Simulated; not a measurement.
# CH6B2Si: single point in a Gaussian basis from a Python script

A script is to give a single point in a Gaussian basis; the system is CH6B2Si.

Program: the Python package of the program. Level of theory: r2SCAN+D4/cc-pVDZ. These are calculated values, not measurements.

## 1. The system

Bond lengths: B1–Si2 1.873 Å, Si2–B3 2.032 Å, Si2–C4 1.806 Å, B3–C4 1.644 Å, B1–H5 1.233 Å, B1–H6 1.215 Å, Si2–H7 1.479 Å, B3–H8 1.146 Å, C4–H9 1.175 Å, C4–H10 1.041 Å. Angles (14 of 18 angles, heavy atoms first): B1–Si2–B3 107.1°, B1–Si2–C4 117.6°, B3–Si2–C4 50.3°, Si2–B3–C4 57.7°, Si2–C4–B3 72.0°, B1–Si2–H7 123.2°, B3–Si2–H7 107.6°, C4–Si2–H7 119.2°, Si2–B1–H5 121.6°, Si2–B1–H6 123.1°, Si2–B3–H8 154.1°, C4–B3–H8 147.7°, Si2–C4–H9 113.1°, Si2–C4–H10 118.9°.

No structure file is read: the coordinates are typed or built in the script.

## 2. The script

Contents of ch6b2si_energy.py:

```python
"""Electronic structure of the CH6B2Si molecule."""

from dataclasses import dataclass
import warnings

import dft as az
from ase import Atoms


@dataclass
class Settings:
    basis_set: str = "cc-pVDZ"
    functional: str = "r2scan"
    dispersion: str = "d4"


settings = Settings()

warnings.simplefilter("ignore", az.DeckWarning)

atoms = Atoms(["B", "Si", "B", "C", "H", "H", "H", "H", "H", "H"], positions=[
    (-1.3225, 0.9767, -0.8369),
    (0.3477, 0.1362, -0.7216),
    (0.1662, -1.3666, 0.6343),
    (1.0874, -0.0343, 0.9166),
    (-1.8696, 1.1801, -1.923),
    (-1.8916, 1.4578, 0.1232),
    (1.0649, -0.4059, -1.8962),
    (-0.1642, -2.4082, 0.9812),
    (0.5532, 0.6206, 1.7336),
    (2.1116, -0.2075, 0.9917),
])
geometry = az.Crystal.molecule_from_ase(atoms)

calculation = (
    geometry.calculation()
    .basis(gaussian=settings.basis_set)
    .functional(settings.functional, dispersion=settings.dispersion)
)
res = calculation.run()
rep = res.report

print(f"E = {rep['free_energy_ev']:.6f} eV = {rep['free_energy_ev'] / 27.211386246:.7f} Ha")
print("converged:", rep["converged"], " doubts:", rep["published_state_doubts"] or "none")

state = rep["mean_field"]["state"]
print(f"mean field: {state['energy']['hartree']:.7f} Ha, <S^2> = {abs(state['spin_squared']):.4f}, stability: {state.get('stability', {}).get('kind')}")
```

## 3. Launch

Started as:

```sh
python ch6b2si_energy.py
```

Log:

```text
E = -10359.111867 eV = -380.6903394 Ha
converged: True  doubts: none
mean field: -380.6886928 Ha, <S^2> = 0.0000, stability: minimum
```

It took 3.6 s on 1 thread of Intel Xeon 6975P-C (Granite Rapids), shared host; peak memory 0.22 GiB.

## 4. What the engine kept of the run

From the engine's report, whether the script printed it or not:

```csv
item,value
SCF cycles in all,18
orbitals,90
total energy (eV),-10359.11187
```

## 5. The command-line twin

Run from a file, the same calculation prints its log.

Contents of input.yaml:

```yaml
crystal:
  periodic: [false, false, false]
  atoms:
    - { symbol: B, position_ang: [-1.3225, 0.9767, -0.8369] }
    - { symbol: Si, position_ang: [0.3477, 0.1362, -0.7216] }
    - { symbol: B, position_ang: [0.1662, -1.3666, 0.6343] }
    - { symbol: C, position_ang: [1.0874, -0.0343, 0.9166] }
    - { symbol: H, position_ang: [-1.8696, 1.1801, -1.923] }
    - { symbol: H, position_ang: [-1.8916, 1.4578, 0.1232] }
    - { symbol: H, position_ang: [1.0649, -0.4059, -1.8962] }
    - { symbol: H, position_ang: [-0.1642, -2.4082, 0.9812] }
    - { symbol: H, position_ang: [0.5532, 0.6206, 1.7336] }
    - { symbol: H, position_ang: [2.1116, -0.2075, 0.9917] }
basis:
  gaussian: { orbitals: cc-pVDZ }
hamiltonian:
  xc: r2scan
  dispersion: d4
```

Started as:

```sh
dft run input.yaml --threads 1 --pin off --max-ram 4096MiB --backend cpu --events-out ev --progress --plain --runs-dir out
```

Log:

```text
Warning: RAYON_NUM_THREADS=1 ignored (pool sized by the plan → 1); use --threads N
Engine: dft, x86_64-unknown-linux-gnu
Functional definition: r2SCAN
  parameter k0 = 0.174
  parameter k1 = 0.065
  parameter a1 = 4.9479
  exchange = r2scan_x(k0 = k0, k1 = k1, a1 = a1)
  correlation = r2scan_c
1074 factors; their error is unknown
mean field evaluation 1: about -10352.9288 eV, gradient 4.7e1 eV
mean field evaluation 2: about -10346.4530 eV, gradient 6.4e1 eV
mean field evaluation 4: about -10359.0177 eV, gradient 4.5e0 eV
mean field evaluation 8: about -10359.1090 eV, gradient 1.5e-1 eV
mean field evaluation 16: about -10359.0670 eV, gradient 8.2e-5 eV
mean field -10359.06704967 eV, -380.6886924476 hartree, gradient 2.1e-5 eV, S^2 0.000000; 0 other end points of the search recorded, 0 dependent functions left out
reference -10359.06706051 eV, -380.6886928459 hartree; 18, 18 occupied and 72, 72 virtual orbitals, 1074 factors
Total energy: -10359.11186660 eV, -380.6903394395 hartree
```

It took 3 s on 1 thread of Intel Xeon 6975P-C (Granite Rapids), shared host; peak memory 0.15 GiB.

Script and command line differ by 0.000 meV in the energy.

## 6. Results

```
    quantity           value
total energy  -10359.1119 eV
```

**Reading.** The run converged in 18 cycles with 90 orbitals. Total energies depend on the basis set; only differences at equal settings carry meaning. The geometry is a force-field or estimated start, not a minimum of this method, and the basis set is short of its limit.
